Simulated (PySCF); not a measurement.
**MP2/ccECP-cc-pVDZ (core potential) run of C2H3AlF2 (SMILES F/C=[C](\F)[AlH2])**

Aim: the vertical singlet–triplet gap of C2H3AlF2 at MP2/ccECP-cc-pVDZ (core potential), from 2 runs. 

The results are computed with PySCF 2.14.0.

### Step 1. The structure to begin with

C2H3AlF2: 8 atoms, total charge 0, spin state singlet. As SMILES, `F/C=[C](\F)[AlH2]`. The coordinates come from a PBE0-D4/def2-TZVP relaxation.

Bond lengths: F1–C2 1.328 Å, C2–C3 1.334 Å, C3–F4 1.351 Å, C3–Al5 1.948 Å, C2–H6 1.084 Å, Al5–H7 1.579 Å, Al5–H8 1.583 Å. Angles: F1–C2–C3 123.9°, C2–C3–F4 118.0°, C2–C3–Al5 120.0°, F4–C3–Al5 122.0°, F1–C2–H6 113.8°, C3–C2–H6 122.3°, C3–Al5–H7 120.6°, C3–Al5–H8 115.1°, H7–Al5–H8 124.3°.

### Step 2. The energy at MP2/ccECP-cc-pVDZ (core potential)

input.xyz reads:

```xyz
8
C2H3AlF2
F      1.088600     0.513900     2.296300
C      0.446900     0.568000     1.135400
C      0.323400    -0.469100     0.305100
F      0.885200    -1.642500     0.668900
Al    -0.643600    -0.264900    -1.373600
H      0.024100     1.541200     0.913900
H     -0.796800    -1.483700    -2.365800
H     -1.235600     1.179700    -1.636200
```

run.py reads:

```python
from pyscf import gto, mp

molecule = gto.Mole()
molecule.atom = 'input.xyz'
molecule.basis = 'ccecp-cc-pvdz'
molecule.max_memory = 1860
molecule.verbose = 4
molecule.ecp = 'ccecp'
molecule.spin = 0
molecule.build()

mf = molecule.RHF()
mf.conv_tol = 1e-10
mf.kernel()
if not mf.converged:
    mf = mf.newton().run(mf.mo_coeff, mf.mo_occ)

pt = mp.MP2(mf).run()
etot = pt.e_tot
print('E = %.10f Eh' % etot)
```

On the command line:

```
$ OMP_NUM_THREADS=1 python run.py
```

Log:

```text
PySCF version 2.14.0

[... 64 lines left out ...]
converged SCF energy = -62.6285899650517
[... 1 line left out ...]
******** <class 'pyscf.mp.mp2.RMP2'> ********
nocc = 14, nmo = 80
E(RMP2) = -63.2913042922681  E_corr = -0.662714327216364
E(SCS-RMP2) = -63.2826953683176  E_corr = -0.654105403265867
E_corr(same-spin) = -0.162867449300503
E_corr(oppo-spin) = -0.499846877915861
E = -63.2913042923 Eh
```

It took 7.2 s on 1 thread of Intel Xeon Platinum 8375C at 2.90GHz (Ice Lake), shared host; peak memory 0.19 GiB.

### Step 3. The triplet, same level

mol.xyz reads:

```xyz
8

F      1.088600     0.513900     2.296300
C      0.446900     0.568000     1.135400
C      0.323400    -0.469100     0.305100
F      0.885200    -1.642500     0.668900
Al    -0.643600    -0.264900    -1.373600
H      0.024100     1.541200     0.913900
H     -0.796800    -1.483700    -2.365800
H     -1.235600     1.179700    -1.636200
```

input.py reads:

```python
from pyscf import gto, scf, mp

molecule = gto.M(
    atom='mol.xyz',
    spin=2,
    basis='ccecp-cc-pvdz',
    ecp='ccecp',
    max_memory=1860,
    verbose=3,
)

hf = scf.UHF(molecule)
hf.conv_tol = 1e-10
hf.kernel()
if not hf.converged:
    hf = hf.newton().run(hf.mo_coeff, hf.mo_occ)

pt = mp.MP2(hf).run()
energy = pt.e_tot
print('E = %.10f Eh' % energy)
```

On the command line:

```
$ OMP_NUM_THREADS=1 python input.py
```

Log:

```text
WARN: HOMO -0.0204532055584399 >= LUMO -0.279523197896018

converged SCF energy = -62.5082839844248  <S^2> = 2.0184645  2S+1 = 3.0122845
E(UMP2) = -63.1371464830422  E_corr = -0.628862498617444
E(SCS-UMP2) = -63.1265307264226  E_corr = -0.61824674199778
E = -63.1371464830 Eh
```

Run time: 8.1 s. Hardware: 1 thread of Intel Xeon Platinum 8375C at 2.90GHz (Ice Lake), shared host; peak memory 0.2 GiB.

### Step 4. What came out

At MP2/ccECP-cc-pVDZ (core potential):

```
                                                           quantity         value
                                              singlet: total energy  -63.29130 Eh
                      singlet: dipole moment (Hartree–Fock density)        2.76 D
                       singlet: HOMO energy (Hartree–Fock orbitals)     -10.51 eV
                       singlet: LUMO energy (Hartree–Fock orbitals)       0.64 eV
                     singlet: HOMO–LUMO gap (Hartree–Fock orbitals)      11.15 eV
                                        singlet: correlation energy    -662.7 mEh
                                              triplet: total energy  -63.13715 Eh
                      triplet: dipole moment (Hartree–Fock density)        1.86 D
triplet: HOMO energy (Hartree–Fock orbitals) (highest over α and β)      -6.88 eV
 triplet: LUMO energy (Hartree–Fock orbitals) (lowest over α and β)      -0.45 eV
                                        triplet: correlation energy    -628.9 mEh
                         triplet: ⟨S²⟩ of the reference determinant         2.018
                   vertical energy of the triplet above the singlet      4.195 eV
```

What this shows: At this shape the triplet lies 4.19 eV (97 kcal/mol) above the singlet. Mulliken charges (singlet) of the mean-field density run from -0.30 on F4 to +0.29 on Al5; they depend strongly on the basis.
